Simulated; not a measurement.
# How Si converges under other mixers and occupations

Wanted: the cost and the effect of other mixers, smearings and limits on one cell of Si. System: Si, the measured crystal structure (space group Fd-3m); the cell holds 2 atoms. Source: COD entry 9013107.

The COD cell was measured well above room temperature, so it is larger than a cold one.

Method: DFT PBE, PAW, plane waves, scalar-relativistic.

1 further run of the same task is left out (it didn't finish).

## (1) Starting point

It takes space group Fd-3m (No. 227, cubic). Conventional cell: a = 5.448 Å, b = 5.448 Å, c = 5.448 Å, α = 90.00°, β = 90.00°, γ = 90.00°. Si (site symmetry -43m) has 4 Si at 2.36 Å as nearest neighbours.

As a file:

```cif
data_structure
_symmetry_space_group_name_H-M 'P 1'
_symmetry_Int_Tables_number 1
_cell_length_a 3.8523
_cell_length_b 3.8523
_cell_length_c 3.8523
_cell_angle_alpha 60.000
_cell_angle_beta 60.000
_cell_angle_gamma 60.000
_cell_volume 40.43
loop_
_atom_site_label
_atom_site_type_symbol
_atom_site_fract_x
_atom_site_fract_y
_atom_site_fract_z
_atom_site_occupancy
Si1 Si 0.50000 0.50000 0.50000 1
Si2 Si 0.75000 0.75000 0.75000 1
```

Atoms are counted from 1 in the order of input.yaml (Si2 and so on).

After the default run come: k-point mesh 4x4x4; linear mixing, β 1.0, Kerker; Methfessel–Paxton smearing, width 0.15 eV; Fermi–Dirac smearing, width 0.05 eV; MSR1 mixing, preconditioner LDOS; Broyden, β 0.7, history 8, no preconditioner; Broyden, β 0.5, history 2, no preconditioner.

The search for lower states is off throughout, and inputs that name a mixer don't switch to direct minimisation unless they say so. Spin polarisation is off.

## (2) Default SCF settings

Contents of input.yaml:

```yaml
crystal:
  lattice:
    - [0.0, 2.724, 2.724]
    - [2.724, 0.0, 2.724]
    - [2.724, 2.724, 0.0]
  atoms:
    - { symbol: Si, position: [0.5, 0.5, 0.5] }
    - { symbol: Si, position: [0.75, 0.75, 0.75] }
hamiltonian:
  xc: pbe
  pseudopotentials: { kind: paw }
basis:
  ecutwfc: 420
kpoints:
  mp_grid: { grid: [8, 8, 8] }
scf:
  occupations: { method: fermi_dirac, width: 0.05 }
  lower_state_search: "off"
output:
  forces: true
  stress: true
```

Run with:

```sh
> dft run input.yaml --threads 2 --pin off --max-ram 5120MiB --backend cpu --events-out ev --progress --plain --runs-dir out
```

Further steps of the session: K-point mesh 4x4x4; Linear mixing, β 1.0, Kerker; Methfessel–Paxton smearing, width 0.15 eV; Fermi–Dirac smearing, width 0.05 eV; MSR1 mixing, preconditioner LDOS; Broyden, β 0.7, history 8, no preconditioner; Broyden, β 0.5, history 2, no preconditioner.

Q: What does this run give, and which of the planned changes alter effort or result? Wanted: largest shift of the free energy by occupations, cutoff, mesh or field.

**Answer**, as computed:

| quantity | value |
| --- | --- |
| default run | 6 iterations, with a gap of 0.63 eV on the k-mesh |
| fewest iterations to that state among the runs shown | 4 (Broyden, β 0.7, history 8, no preconditioner) |
| most iterations to it | 6 (MSR1 mixing, preconditioner LDOS) |
| runs that end in another state, among changes of path alone | 0 |
| largest shift of the free energy by occupations, cutoff, mesh or field | +91.4 meV/atom (k-point mesh 4x4x4) |

6 runs solve the same problem and reach the default's state, in 4 to 6 iterations: there the settings change the path, not the answer. Occupations, cutoff, mesh and fields change the problem that is solved, not just the path; the largest shift here is that of “k-point mesh 4x4x4”. Other settings tried on this cell gave no result: misspelt key scf.mixing.betta (input refused); Broyden, β 1.5, history 8 (input refused); negative β (input refused). Counts include iterations that the program adds to test a close, so a difference of one or two ranks nothing. The starting density is a sum of atomic densities corrected by a trained network, so it is already close to self-consistency.
